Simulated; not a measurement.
# CuOsS2 (NaFeO2 type): one cell, many starting occupations (series 2), part 3 of 3

DFT+U has many self-consistent solutions. How far apart do the states of CuOsS2 (NaFeO2 type) lie when only the starting occupations change? Cell and atoms stay fixed. The cell was built by placing the elements on the sites of a structure type; the runs don't test whether it is the stable form.

DFT PBE+U (U_eff = 6 eV on Os d), plane waves, PAW, no spin–orbit coupling unless a run says so. The steps go on from the part before.

## Step 5: Random orbitals: drawn by pairs, first filling

input.yaml reads:

```yaml
crystal:
  lattice:
    - [1.78817243, 1.03240184, 6.49174829]
    - [-1.78817243, 1.03240184, 6.49174829]
    - [0.0, -2.06480367, 6.49174829]
  atoms:
    - { symbol: Cu, position: [0.5, 0.5, 0.5] }
    - { symbol: Os, position: [0.0, 0.0, 0.0], spin: 5.0 }
    - { symbol: S, position: [0.2667, 0.2667, 0.2667] }
    - { symbol: S, position: [0.7333, 0.7333, 0.7333] }
basis:
  ecutwfc: 420
  ecutrho_ratio: 4
kpoints:
  mp_grid: { grid: [6, 6, 6] }
hamiltonian:
  xc: pbe
  hubbard:
    sites:
      - { site: 1, l: d, u_eff: 6.0, starting_ns: [{ spin: up, occupation_matrix: s1up }, { spin: down, occupation_matrix: s1down }] }
    occupation_matrices:
      s1up:
        matrix:
          - [0.97, 0.0, 0.0, 0.0, 0.0]
          - [0.0, 0.97, 0.0, 0.0, 0.0]
          - [0.0, 0.0, 0.97, 0.0, 0.0]
          - [0.0, 0.0, 0.0, 0.97, 0.0]
          - [0.0, 0.0, 0.0, 0.0, 0.97]
      s1down:
        matrix:
          - [0.02, 0.0, 0.0, 0.0, 0.0]
          - [0.0, 0.02, 0.0, 0.0, 0.0]
          - [0.0, 0.0, 0.02, 0.0, 0.0]
          - [0.0, 0.0, 0.0, 0.02, 0.0]
          - [0.0, 0.0, 0.0, 0.0, 0.02]
    ns_hold: until_converged
scf:
  occupations: { method: gaussian, width: 0.05 }
  lower_state_search: "off"
  max_iter: 150
output:
  forces: true
  stress: true
  eigenvalues: true
  populations: true
  hubbard: { sites: [{ site: 1, l: d }] }
magnetization:
  spin_polarized: true
```

At this filling each channel is wholly full or empty, so no choice of orbitals remains. The typed matrices put 0.97 on the chosen orbitals and 0.02 on the others, and are held until the SCF converges, then released.

The run is started by

```sh
$ dft run input.yaml --threads 2 --pin off --max-ram 3072MiB --backend cpu --events-out ev --progress --plain --runs-dir out
```

Standard output:

```text
Warning: RAYON_NUM_THREADS=2 ignored (pool sized by the plan → 2); use --threads N
basis.fft_grid_basis auto: the FFT boxes are laid along the combinations [[1, 0, -1], [0, 1, -1], [0, 0, 1]] of the cell's own vectors, 3.576, 3.576 and 6.812 Å long. The dense box has 24×24×48 points. Along the cell's own vectors, as sized, it would have 48×48×48, 4.00 times as many. Of the 12 symmetry operations that the crystal satisfies within crystal.symmetry.tolerance (time reversal apart; of a slab, those that keep its plane) the dense box along the cell's own vectors carries 12, and the one as laid loses 8 of those. basis.fft_grid_basis: typed keeps the cell's own vectors: state it where this run's energies or levels are differenced outside the engine with another run's, or held beside a run that keeps those vectors.
Cu: projections on atomic orbitals take those of the free atom [Ne] 3s2 3p6 3d10 4s1, of charge +0.00 (hamiltonian.pseudopotentials.projection_atoms); the dataset's partial waves leave at most 2.0e-6 of an orbital's norm unspanned inside its sphere
Os: projections on atomic orbitals take those of the free atom [Kr 4d10 4f14] 5s2 5p6 5d6 6s2, of charge +0.00 (hamiltonian.pseudopotentials.projection_atoms); the dataset's partial waves leave at most 7.8e-5 of an orbital's norm unspanned inside its sphere
S: projections on atomic orbitals take those of the free atom [Ne] 3s2 3p4, of charge +0.00 (hamiltonian.pseudopotentials.projection_atoms); the dataset's partial waves leave at most 1.6e-7 of an orbital's norm unspanned inside its sphere
Engine: dft, x86_64-unknown-linux-gnu
Pseudopotentials: kind: paw
Pseudopotential: Cu, paw, valence charge 19, recommended cutoff 420 eV (normal), Cu.paw
Pseudopotential: Os, paw, valence charge 16, recommended cutoff 420 eV (normal), Os.paw
Pseudopotential: S, paw, valence charge 6, recommended cutoff 420 eV (normal), S.paw
Functional definition: PBE
  parameter kappa = 0.804
  parameter beta = 0.06672455060314922
  exchange = pbe_x(kappa = kappa, mu = beta*pi^2/3)
  correlation = pbe_c(beta = beta)
Crystal: 4 atoms, lattice volume = 71.907 Å³
Basis set: ecut = 420 eV, 1401 PW (Γ), FFT grids on a1−a3, a2−a3, a3, exchange–correlation on 48×48×96 points (8 copies of the dense FFT grid, shifted against one another)
Bands: 32, of which v1, the nominal top of the filled ones, is band 24 counted from 1 (23 counted from 0)
Symmetry: 12 space group operations
Space group: R-3m (ITA 166), of the structure as read, at distance tolerance 4.2e-5 Å
Magnetic group: BNS 166.97 (UNI 1327), of the structure as read, at distance tolerance 4.2e-5 Å
k-points: 32 of 216
Non-local potential: Cu, projectors of the file, l = 0: 3, l = 1: 2, l = 2: 3, l = 3: 1
Non-local potential: Os, projectors of the file, l = 0: 3, l = 1: 2, l = 2: 2, l = 3: 1
Non-local potential: S, projectors of the file, l = 0: 2, l = 1: 2, l = 2: 2
PAW form: soft (Blöchl's): semilocal exchange-correlation on the pseudo side does not see the compensation charge
PAW one-centre angular grid: Cu, 590 points (default); XC on 64 Gauss nodes
PAW one-centre angular grid: Os, 590 points (default); XC on 64 Gauss nodes
PAW one-centre angular grid: S, 110 points (default); XC on 64 Gauss nodes
Initial density: superposition of atomic densities (chi_scale 0.1, normalization cell, long waves kept (reshape's long-wave potential 0.25 eV rms))
Starting moments: Σ|m| = 5 μB on 1 of 4 sites
Initial wavefunctions: pseudopotential atomic-orbital guess
Functional: x = pbe(κ = 0.804, μ = 0.2195149727645171), c = pbe(β = 0.06672455060314922)
SCF iter   1: F=—  HF=-19806.013408 eV  |F-HF|=—  |Δ(HF+E_count)|=         —  Δρ=8.30e-2 (↑8.30e-2 ↓5.91e-2)  dr2=1.06e1  dr2_m=2.68e0  M=4.199 μB ∫|m|=4.320 μB  β_m=0.30  ethr=3.10e-3  ⟨swp⟩=5.8  Hψ=8170  notcnv=0
preconditioner: auto → Kerker (q_TF=auto, 2.542 Å⁻¹)  [metal: Δε(μ)=0.015 eV  Ē_g=10.064 eV  σ=0.050 eV  W_gap=0.17  n_scr=22 (ndim 8)  ℏωp=24.4 eV  f_vac=0.000  D(μ)=3.28/eV (n_scr^D=28)]
spin=Collinear: Kerker preconditioning applied to the charge; magnetization (m = ρ↑ − ρ↓) channel mixes plain (no charge-response kernel on spin).
SCF iter   2: F=—  HF=-19805.165861 eV  |F-HF|=—  |Δ(HF+E_count)|=   8.48e-1  Δρ=5.44e-2 (↑5.44e-2 ↓4.25e-2)  dr2=4.93e0  dr2_m=1.26e0  M=4.285 μB ∫|m|=4.364 μB  β_m=0.30  ethr=3.10e-3  ⟨swp⟩=3.0  Hψ=3929  notcnv=0  defer=147
SCF iter   3: F=—  HF=-19804.511409 eV  |F-HF|=—  |Δ(HF+E_count)|=   6.54e-1  Δρ=3.81e-2 (↑2.95e-2 ↓3.81e-2)  dr2=2.98e-1  dr2_m=7.22e-1  M=3.819 μB ∫|m|=3.964 μB  β_m=0.30  ethr=3.10e-3  ⟨swp⟩=3.0  Hψ=3912  notcnv=0  defer=147
SCF iter   4: F=—  HF=-19804.577213 eV  |F-HF|=—  |Δ(HF+E_count)|=   6.58e-2  Δρ=2.69e-2 (↑2.18e-2 ↓2.69e-2)  dr2=1.80e-1  dr2_m=3.73e-1  M=3.819 μB ∫|m|=3.972 μB  β_m=0.30  ethr=6.33e-4  ⟨swp⟩=1.5  Hψ=2619  notcnv=0  defer=138
SCF iter   5: F=—  HF=-19804.594952 eV  |F-HF|=—  |Δ(HF+E_count)|=   1.77e-2  Δρ=1.86e-2 (↑1.86e-2 ↓1.62e-2)  dr2=1.86e-2  dr2_m=1.98e-1  M=3.853 μB ∫|m|=4.001 μB  β_m=0.30  ethr=3.82e-4  ⟨swp⟩=2.0  Hψ=3298  notcnv=0  defer=145
SCF iter   6: F=—  HF=-19804.617681 eV  |F-HF|=—  |Δ(HF+E_count)|=   2.27e-2  Δρ=1.31e-2 (↑1.31e-2 ↓1.28e-2)  dr2=1.03e-2  dr2_m=1.09e-1  M=3.807 μB ∫|m|=3.967 μB  β_m=0.30  ethr=3.96e-5  ⟨swp⟩=2.3  Hψ=3135  notcnv=0  defer=156
Mixer restart at iter 6: flushing history
spin-set hold released at iteration 6 (site moments contracting): the magnetisation degrees of freedom join the quasi-Newton model from the next iteration; the mixer history was flushed
SCF iter   7: F=—  HF=-19804.630626 eV  |F-HF|=—  |Δ(HF+E_count)|=   1.29e-2  Δρ=9.48e-3 (↑9.48e-3 ↓9.12e-3)  dr2=4.51e-3  dr2_m=5.59e-2  M=3.806 μB ∫|m|=3.971 μB  β_m=0.65  ethr=2.19e-5  ⟨swp⟩=1.1  Hψ=2236  notcnv=0  defer=156
SCF iter   8: F=—  HF=-19804.649240 eV  |F-HF|=—  |Δ(HF+E_count)|=   1.86e-2  Δρ=2.96e-3 (↑2.96e-3 ↓2.36e-3)  dr2=1.36e-2  dr2_m=2.48e-4  M=3.803 μB ∫|m|=3.986 μB  β_m=0.48  ethr=9.59e-6  ⟨swp⟩=2.0  Hψ=3901  notcnv=0  defer=156
SCF iter   9: F=—  HF=-19804.646151 eV  |F-HF|=—  |Δ(HF+E_count)|=   3.09e-3  Δρ=7.10e-4 (↑4.93e-4 ↓7.10e-4)  dr2=7.93e-4  dr2_m=4.07e-5  M=3.803 μB ∫|m|=3.984 μB  β_m=0.68  ethr=9.59e-6  ⟨swp⟩=2.0  Hψ=3745  notcnv=0  defer=156
[... 24 lines left out ...]
SCF iter  33: F=—  HF=-19808.249482 eV  |F-HF|=—  |Δ(HF+E_count)|=   4.00e-2  Δρ=6.16e-3 (↑3.34e-3 ↓6.16e-3)  dr2=4.53e-2  dr2_m=1.06e-2  M=1.000 μB ∫|m|=1.320 μB  β_m=0.45  ethr=5.01e-12  ⟨swp⟩=6.2  Hψ=9101  notcnv=0  defer=198
SCF iter  34: F=—  HF=-19808.284737 eV  |F-HF|=—  |Δ(HF+E_count)|=   3.53e-2  Δρ=5.68e-3 (↑3.37e-3 ↓5.68e-3)  dr2=4.25e-2  dr2_m=1.05e-2  M=1.000 μB ∫|m|=1.155 μB  β_m=0.68  ethr=5.01e-12  ⟨swp⟩=6.5  Hψ=9572  notcnv=0  defer=198
SCF iter  35: F=—  HF=-19808.295261 eV  |F-HF|=—  |Δ(HF+E_count)|=   1.05e-2  Δρ=2.15e-3 (↑1.34e-3 ↓2.15e-3)  dr2=8.61e-3  dr2_m=1.28e-3  M=1.000 μB ∫|m|=1.191 μB  β_m=0.81  ethr=5.01e-12  ⟨swp⟩=6.0  Hψ=8678  notcnv=0  defer=198
SCF iter  36: F=—  HF=-19808.296600 eV  |F-HF|=—  |Δ(HF+E_count)|=   1.34e-3  Δρ=3.72e-4 (↑3.72e-4 ↓3.64e-4)  dr2=4.03e-4  dr2_m=6.05e-5  M=1.000 μB ∫|m|=1.206 μB  β_m=0.90  ethr=5.01e-12  ⟨swp⟩=5.9  Hψ=8001  notcnv=0  defer=198
SCF iter  37: F=—  HF=-19808.296847 eV  |F-HF|=—  |Δ(HF+E_count)|=   2.46e-4  Δρ=1.34e-4 (↑1.34e-4 ↓1.11e-4)  dr2=5.11e-5  dr2_m=2.60e-6  M=1.000 μB ∫|m|=1.201 μB  β_m=0.91  ethr=5.01e-12  ⟨swp⟩=5.2  Hψ=6749  notcnv=0  defer=198
SCF iter  38: F=—  HF=-19808.296858 eV  |F-HF|=—  |Δ(HF+E_count)|=   1.09e-5  Δρ=2.97e-5 (↑2.60e-5 ↓2.97e-5)  dr2=1.53e-6  dr2_m=2.49e-7  M=1.000 μB ∫|m|=1.198 μB  β_m=0.95  ethr=5.01e-12  ⟨swp⟩=4.1  Hψ=5818  notcnv=0  defer=198
SCF iter  39: F=—  HF=-19808.296859 eV  |F-HF|=—  |Δ(HF+E_count)|=   1.04e-6  Δρ=9.42e-6 (↑7.96e-6 ↓9.42e-6)  dr2=1.69e-7  dr2_m=3.33e-8  M=1.000 μB ∫|m|=1.196 μB  β_m=0.98  ethr=5.01e-12  ⟨swp⟩=3.5  Hψ=4925  notcnv=0  defer=198
iter 40 did not close the SCF: its close was put off for a magnetic moment that had not settled (scf_convergence_deferred on its scf_iter line)
SCF iter  40: F=-19808.296859 eV  HF=-19808.296859 eV  |F-HF|=5.07e-8  |Δ(HF+E_count)|=   1.80e-7  Δρ=5.35e-6 (↑5.17e-6 ↓5.35e-6)  dr2=7.65e-8  dr2_m=3.56e-9  M=1.000 μB ∫|m|=1.196 μB  β_m=0.99  ethr=5.01e-12  ⟨swp⟩=6.8  Hψ=8813  notcnv=0
SCF iter  41: F=-19808.296859 eV  HF=-19808.296859 eV  |F-HF|=7.31e-10  |Δ(HF+E_count)|=   2.13e-8  Δρ=7.77e-7 (↑6.43e-7 ↓7.77e-7)  dr2=1.56e-9  dr2_m=1.34e-10  M=1.000 μB ∫|m|=1.196 μB  ethr=5.01e-12  ⟨swp⟩=1.0  Hψ=6126  notcnv=0
SCF 1 converged in 41 iterations: F = -19808.296859 eV  dr2 = 1.56e-9
SCF converged after 41 iterations
Magnetization: 1.0000 μB (24.0000 up, 23.0000 down)
Absolute magnetization: 1.1990 μB (∫|ρ↑−ρ↓|, with the PAW one-centre terms)
Spin contamination: 0.0156 ħ² per cell (⟨S²⟩ above its minimum at these occupations)
Per-site moments (μB) at R_I (Å): [(0.0019111117670449632, 1.1710056810789637), (0.8022943956628643, 1.0059792312466624), (-0.0291406780607059, 1.0059792312466624), (-0.029140678060705843, 1.0059792312466624)]
Free energy (F): -19808.296859 eV
Harris-Foulkes:  -19808.296859 eV  (|F-HF|=7.31e-10)
Internal energy: -19808.296859 eV  (E = F + TS)
E sigma→0 (E₀):  -19808.296859 eV
Fermi energy:    10.881926 eV
--- Per-component energies (eV) ---
  E_band       = -696.724352
  E_kinetic    = 1079.195534
  E_local      = -6986.196809  (includes V_loc(G=0)·N_el)
  E_nonlocal   = 465.722142
  E_hartree    = 3016.604895
  E_xc         = -545.794855
  E_vxc        = -568.106747  (∫ρ·V_xc dr)
  E_hubbard    = 3.588539  (on-site DFT+U / exact-exchange correction)
  E_vhub       = -13.171477  (the Hubbard potential's part of the band-sum identity)
  E_paw        = -11894.900814  (= ΣΔE_a)
  E_vpaw       = -707.377623  (= ΣTr[D̂ρ^β])
  E_aug_tail   = 0.000221  (compensation charges beyond the density's cutoff)
  E_ewald      = -4946.515711
  E_smearing   = -0.000000  (= −TS)
  E_closure    = -0.000000  (closes the sum)
  Σ components = -19808.296859   (vs F -19808.296859, Δ=0.00e0)
--- Specified on-site occupations, and those of the state reported ---
  electrons in the specified blocks: 4.9500 specified, 6.7829 found
  site 1 (l=d) ↓: largest change of an orbital's occupation 0.9478; electrons 0.1000 specified, 2.8658 found; spectral distance 1.4575
  site 1 (l=d) ↑: largest change of an orbital's occupation 0.4770; electrons 4.8500 specified, 3.9171 found; spectral distance 0.6747
--- Forces (eV/Å), atoms counted from 1 ---
  atom   1  Cu     0.00000000     0.00000000     0.00000000
  atom   2  Os     0.00000000     0.00000000     0.00000000
  atom   3  S      0.00000000    -0.00000000    -0.75907862
  atom   4  S      0.00000000     0.00000000     0.75907862
  max |Σ_I F_I| component: 7.89e-31 eV/Å
--- Stress (GPa, compression-positive) ---
       -1.321254       0.000000       0.000000
        0.000000      -1.321254      -0.000000
       -0.000000      -0.000000      -5.970132
  P = ⅓ Tr σ = -2.8709 GPa (-28.709 kbar)
--- Band table (eV; the first three rows and the last of 64) ---
  k-point 0 ↑: bands = ["-100.2351", "-74.7945", "-57.6899", "-57.6515", "-57.6515", "-34.8664", "-34.0748", "-34.0748", "-3.7878", "-1.9650", "3.1229", "5.3265", "5.3265", "7.1548", "7.1548", "7.2446", "8.9403", "9.3578", "9.3578", "9.3839", "9.5001", "9.5001", "9.6603", "9.6603", "12.1766", "14.1419", "14.1419", "15.3564", "18.1036", "18.1036", "18.9184", "20.2623"]
  k-point 1 ↑: bands = ["-100.2351", "-74.7942", "-57.6899", "-57.6517", "-57.6515", "-34.8649", "-34.0866", "-34.0777", "-3.4595", "-1.9753", "3.5111", "4.9179", "5.6924", "6.5921", "6.7669", "7.2106", "8.5535", "9.1062", "9.2351", "9.3765", "9.4776", "9.4926", "10.0524", "10.0956", "12.2685", "13.7135", "13.7344", "16.3421", "17.7758", "19.0920", "19.1598", "19.5047"]
  k-point 2 ↑: bands = ["-100.2351", "-74.7939", "-57.6899", "-57.6521", "-57.6516", "-34.8617", "-34.1097", "-34.0834", "-2.6920", "-1.9794", "3.9234", "4.5840", "5.6341", "6.1212", "6.7811", "7.0744", "8.1023", "8.8746", "8.9003", "9.3001", "9.6198", "9.6306", "10.0084", "10.0741", "11.9914", "13.4279", "15.1133", "15.6287", "16.2251", "17.3422", "19.8179", "20.1575"]
  k-point 31 ↓: bands = ["-100.2424", "-74.3197", "-57.7045", "-57.6544", "-57.6544", "-33.9149", "-33.6289", "-33.6289", "-3.6497", "-2.2018", "5.7204", "5.8373", "5.8373", "6.6740", "7.5365", "7.5365", "8.8087", "8.8087", "9.3427", "9.4677", "9.4677", "10.2803", "10.2803", "13.0889", "14.0737", "14.2394", "14.2394", "16.0081", "16.1884", "19.1054", "19.1054", "20.9669"]
Occupation matrices written to <dir>
--- Löwdin populations: 4 sites ---
  site symbol       q [e]    m [muB]
     0     Cu     18.4785     0.0097
     1     Os     15.4254     1.0770
     2      S      6.4299    -0.0482
     3      S      6.4299    -0.0482
  spilling = 0.005029 (of n_electrons = 47.000000)
--- Occupation matrices: 1 shell (run DFT+U table (all-electron-ortho-atomic); ε = 1.50e-3) ---
  Os1 d_5D: site group D3d (-3m)
  Os1 d_5D up     Tr n = 3.9171  λ = 0.493 0.493 0.974 0.974 0.983  [2× xz 0.32 (Eg 1.00) Eg(1.00) | 2× x2-y2 0.32 (T2g 1.00) Eg(1.00) | z2 1.00 (T2g 1.00) A1g(1.00)]
  Os1 d_5D dn     Tr n = 2.8658  λ = 0.086 0.422 0.422 0.968 0.968  [z2 1.00 (T2g 1.00) A1g(1.00) | 2× xz 0.30 (Eg 1.00) Eg(1.00) | 2× x2-y2 0.30 (T2g 1.00) Eg(1.00)]
  specified occupation → Os1 d_5D up: matrix, ‖Δ‖_F = 0.6747, Tr Δ = +0.9329, displaced = 0.4875, d_λ = 0.6747; orbital distance = 0.0000
  specified occupation → Os1 d_5D dn: matrix, ‖Δ‖_F = 1.4575, Tr Δ = -2.7658, displaced = 1.3829, d_λ = 1.4575; orbital distance = 0.0000
  Tr n, λ and their labels are of the run-group-symmetrised matrices; stabiliser: 12 of 24 elements of G0×{1,Θ} (closed), max defect 1.8e-15 at τ = 3.2e-4
```

Run time: 11 s. Hardware: 2 threads of Intel Xeon Platinum 8488C (Sapphire Rapids), shared host; peak memory 0.53 GiB.

Result: a gap on the mesh of 1.04 eV, pressure -2.9 GPa, moments in spheres Os 0.80 μB, largest force component 0.76 eV/Å, 12 symmetry operations imposed. The program reports that the typed filling wasn't kept.

The shells' filling, with natural orbitals sorted by occupation:

```tsv
shell	channel	electrons	over 0.8	0.2 to 0.8	under 0.2
Os 5d (atom 2)	up	3.92	3	2	0
Os 5d (atom 2)	down	2.87	2	2	1
```

## Step 6: The states in order of energy

This closing draws on all 3 parts.

Energies count from the lowest free state and have the smearing extrapolated to zero.

| start | energy (meV/atom) | gap (eV) | pressure (GPa) | largest moment (μB) | SCF cycles | time |
| --- | --- | --- | --- | --- | --- | --- |
| from atoms, default search | 0.0 | 1.04 | -2.9 | 0.80 | 50 | 51 s |
| from atoms, symmetry kept, no search (earlier series) | 0.0 | 1.04 | -2.9 | 0.80 | 27 | 6.5 s |
| random orbitals: fully mixed, one electron fewer | 0.0 | 1.04 | -2.9 | 0.80 | 56 | 1.9 min |
| random orbitals: drawn by pairs, first filling | 0.0 | 1.04 | -2.9 | 0.80 | 41 | 11 s |
| random orbitals: single harmonics, second filling | 0.0 | 1.04 | -2.9 | 0.80 | 37 | 16 s |

The 5 free runs end within about 1 meV/atom of each other. The run with the program's default settings reaches the lowest one found. So large a U on a 4d or 5d shell is far over usual values; moments found here can be its artefacts. The lowest state found need not be the ground state, and the geometry wasn't relaxed for any of them. Spin–orbit coupling is left out.
